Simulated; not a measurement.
# CHClFNOSi (SMILES O=C=N[SiH](F)Cl): HF/STO-3G

Aim: the vertical ionisation energy of CHClFNOSi at HF/STO-3G, from 2 runs. 

The results are computed with an electronic-structure code.

144 further runs of the same task are left out: 144 set aside as unsound or not needed. Runs told in other sessions of the task aren't counted.

## (1) The molecule

CHClFNOSi has 7 atoms, charge 0, and is taken as a singlet. As SMILES, `O=C=N[SiH](F)Cl`. Geometry: relaxed at PBE0-D4/def2-TZVP. This is one conformer, not always the lowest.

Bond lengths: O1–C2 1.159 Å, C2–N3 1.198 Å, N3–Si4 1.686 Å, Si4–F5 1.581 Å, Si4–Cl6 2.029 Å, Si4–H7 1.466 Å. Angles: O1–C2–N3 177.6°, C2–N3–Si4 156.6°, N3–Si4–F5 108.1°, N3–Si4–Cl6 110.5°, F5–Si4–Cl6 108.3°, N3–Si4–H7 110.6°, F5–Si4–H7 109.0°, Cl6–Si4–H7 110.3°.

## (2) A single-point energy at HF/STO-3G

job.yaml reads:

```yaml
crystal:
  periodic: [false, false, false]
  atoms:
    - symbol: O
      position_ang: [0.815200, -2.357500, 1.658700]
    - symbol: C
      position_ang: [0.512200, -1.559700, 0.874600]
    - symbol: N
      position_ang: [0.199300, -0.771000, 0.028300]
    - symbol: Si
      position_ang: [-0.274200, 0.722000, -0.596700]
    - symbol: F
      position_ang: [0.917700, 1.292700, -1.464400]
    - symbol: Cl
      position_ang: [-0.652900, 2.033600, 0.904000]
    - symbol: H
      position_ang: [-1.456100, 0.571700, -1.450200]
basis:
  gaussian: {orbitals: STO-3G}
magnetization: {spin_polarized: false, initial_magnetization: 0}
accuracy: high
hamiltonian: {xc: hf}
output: {orbitals: {seedname: orbitals}}
```

Command:

```sh
$ dft run job.yaml --threads 1 --pin off --max-ram 3480MiB --events-out events.jsonl --progress --plain --runs-dir runs
```

What it wrote:

```text
Warning: RAYON_NUM_THREADS=1 ignored (pool sized by the plan → 1); use --threads N
Functional definition: HF
  name "HF"
  exchange = exact_x
  correlation = 0
784 factors; integrals over basis functions are off by at most 2.9e-8 eV
mean field evaluation 1: about -27312.3539 eV, gradient 3.6e1 eV
mean field evaluation 2: about -27312.4426 eV, gradient 3.6e1 eV
mean field evaluation 4: about -27316.6063 eV, gradient 4.9e0 eV
mean field evaluation 8: about -27316.6777 eV, gradient 8.2e-5 eV
mean field -27316.67408746 eV, -1003.8692568076 hartree, gradient 1.5e-8 eV, S^2 0.000000; 0 other end points of the search recorded, 0 dependent functions left out
reference -27316.67408746 eV, -1003.8692568076 hartree; 31, 31 occupied and 8, 8 virtual orbitals, 784 factors
Total energy: -27316.67408746 eV, -1003.8692568076 hartree
```

Wall time 0.4 s (1 thread of Arm Neoverse V2, shared host); peak memory 0.094 GiB.

## (3) The doublet cation, same level

in.yaml reads:

```yaml
crystal:
  periodic: [false, false, false]
  atoms:
    - {symbol: O, position_ang: [0.815200, -2.357500, 1.658700]}
    - {symbol: C, position_ang: [0.512200, -1.559700, 0.874600]}
    - {symbol: "N", position_ang: [0.199300, -0.771000, 0.028300]}
    - {symbol: Si, position_ang: [-0.274200, 0.722000, -0.596700]}
    - {symbol: F, position_ang: [0.917700, 1.292700, -1.464400]}
    - {symbol: Cl, position_ang: [-0.652900, 2.033600, 0.904000]}
    - {symbol: H, position_ang: [-1.456100, 0.571700, -1.450200]}
basis:
  gaussian:
    orbitals: STO-3G
total_charge: 1
magnetization:
  spin_polarized: true
  initial_magnetization: 1
hamiltonian:
  xc: hf
accuracy: high
output:
  orbitals: {seedname: orbitals}
```

Command:

```sh
$ dft run in.yaml --threads 1 --pin off --max-ram 3480MiB --events-out events.jsonl --progress --plain --runs-dir runs
```

What it wrote:

```text
Warning: RAYON_NUM_THREADS=1 ignored (pool sized by the plan → 1); use --threads N
[... 4 set-up lines as earlier in the session ...]
784 factors; integrals over basis functions are off by at most 2.9e-8 eV
mean field evaluation 1: about -27302.5827 eV, gradient 2.7e1 eV
mean field evaluation 2: about -27302.6600 eV, gradient 2.7e1 eV
mean field evaluation 4: about -27308.7295 eV, gradient 5.1e0 eV
mean field evaluation 8: about -27309.2917 eV, gradient 3.2e-1 eV
mean field evaluation 16: about -27309.2868 eV, gradient 7.8e-8 eV
mean field evaluation 32: about -27309.2640 eV, gradient 6.2e-2 eV
mean field evaluation 64: about -27309.2379 eV, gradient 5.1e-2 eV
mean field evaluation 96: about -27309.2868 eV, gradient 5.4e-2 eV
mean field -27309.28682030 eV, -1003.5977797466 hartree, gradient 3.1e-8 eV, S^2 0.946140; 2 other end points of the search recorded, 0 dependent functions left out
reference -27309.28682030 eV, -1003.5977797466 hartree; 31, 30 occupied and 8, 9 virtual orbitals, 784 factors
Total energy: -27309.28682030 eV, -1003.5977797466 hartree
```

Run time: 1.3 s. Hardware: 1 thread of Arm Neoverse V2, shared host; peak memory 0.13 GiB.

## (4) What came out

Level: HF/STO-3G.

| quantity | value |
| --- | --- |
| singlet CHClFNOSi: total energy | -1003.86926 Eh |
| singlet CHClFNOSi: HOMO energy | -9.30 eV |
| singlet CHClFNOSi: LUMO energy | 7.73 eV |
| singlet CHClFNOSi: HOMO–LUMO gap | 17.03 eV |
| doublet cation: total energy | -1003.59778 Eh |
| doublet cation: HOMO energy (highest over α and β) | -15.79 eV |
| doublet cation: LUMO energy (lowest over α and β) | -5.57 eV |
| doublet cation: ⟨S²⟩ | 0.946 |
| vertical ionisation energy (to the doublet cation) | 7.387 eV |

What this shows: Removing an electron at fixed nuclei costs 7.39 eV (170 kcal/mol). The negative HOMO energy of the first species, 9.30 eV, lies 1.91 eV above that difference. In a minimal basis such a difference can be off by several eV, whatever the method. ⟨S²⟩ (doublet cation) is 0.95 where a pure doublet has 0.75: the reference is spin-contaminated.
